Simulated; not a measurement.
Write a Python script for the Python package of the program (0.2.0) that makes energies of removing a hydrogen of CH7B2N, SMILES BN(B)C. Use (for the species named): MP2, def2-SVP basis, multiplicity 1.

```xyz
11

B    -0.3533    1.3840    0.0502
N    -0.5290   -0.1015    0.0239
B    -0.0406   -0.6259    1.3512
C     0.3499   -0.6508   -1.0735
H    -0.3891    2.0084   -1.0062
H    -0.8550    2.0524    0.9460
H     1.1429   -0.4504    1.6963
H    -0.6878   -1.2324    2.0595
H     1.3566   -0.3655   -0.9444
H    -0.1101   -0.3047   -2.0263
H     0.1808   -1.7706   -1.0561
```

The script, `bde_ch7b2n.py`:
```python
# -*- coding: utf-8 -*-
'''X-H bond energies of CH7B2N without relaxation.'''

import dft as az

BASIS = 'def2-SVP'
LEVEL = 'mp2'


def total_energy(molecule, charge=0, unpaired=0):
    calc = (
        molecule.calculation()
        .basis(gaussian=BASIS)  # the orbital basis, by name
        .correlation(LEVEL)  # correlation on top of the mean field
    )
    if charge:
        calc = calc.charge(charge)
    if unpaired:
        calc = calc.spin('collinear', total=unpaired)
    return calc.run().report['free_energy_ev']

def without(molecule, index):
    rest = az.Crystal.molecule()
    for i, site in enumerate(molecule.cartesian_sites):
        if i != index:
            rest = rest.atom(site.symbol, site.position_ang)
    return rest


def main():
    geometry_ang = [
        ('B', (-0.3533, 1.384, 0.0502)),
        ('N', (-0.529, -0.1015, 0.0239)),
        ('B', (-0.0406, -0.6259, 1.3512)),
        ('C', (0.3499, -0.6508, -1.0735)),
        ('H', (-0.3891, 2.0084, -1.0062)),
        ('H', (-0.855, 2.0524, 0.946)),
        ('H', (1.1429, -0.4504, 1.6963)),
        ('H', (-0.6878, -1.2324, 2.0595)),
        ('H', (1.3566, -0.3655, -0.9444)),
        ('H', (-0.1101, -0.3047, -2.0263)),
        ('H', (0.1808, -1.7706, -1.0561)),
    ]
    mol = az.Crystal.molecule()
    for symbol, xyz in geometry_ang:
        mol = mol.atom(symbol, xyz)

    whole = total_energy(mol, 0)
    hydrogen = total_energy(az.Crystal.molecule().atom('H', (0, 0, 0)), 0, 1)
    print(f'E(molecule) = {whole:.5f} eV, E(H) = {hydrogen:.5f} eV')
    for index in [7, 10]:
        radical = total_energy(without(mol, index), 0, 1)
        print(f'H{index}: homolysis {23.060548 * (radical + hydrogen - whole):.1f} kcal/mol')
        anion = total_energy(without(mol, index), -1)
        print(f'H{index}: loss of a proton {23.060548 * (anion - whole):.1f} kcal/mol')


if __name__ == '__main__':
    main()
```

```console
$ python bde_ch7b2n.py
E(molecule) = -3975.75842 eV, E(H) = -13.58606 eV
H7: homolysis 101.2 kcal/mol
H7: loss of a proton 434.6 kcal/mol
H10: homolysis 107.0 kcal/mol
H10: loss of a proton 426.2 kcal/mol
```

Notes:
- Total energies depend on the basis set; only differences at equal settings carry meaning.
- The geometry is a force-field or estimated start, not a minimum of this method, and the basis set is short of its limit. All parts are taken at fixed geometry, without zero-point energy.
- Anions want diffuse functions, which this basis lacks.
- It ran for 8 s on 1 thread of Arm Neoverse V1, with other jobs on the host, peak memory 0.21 GiB.
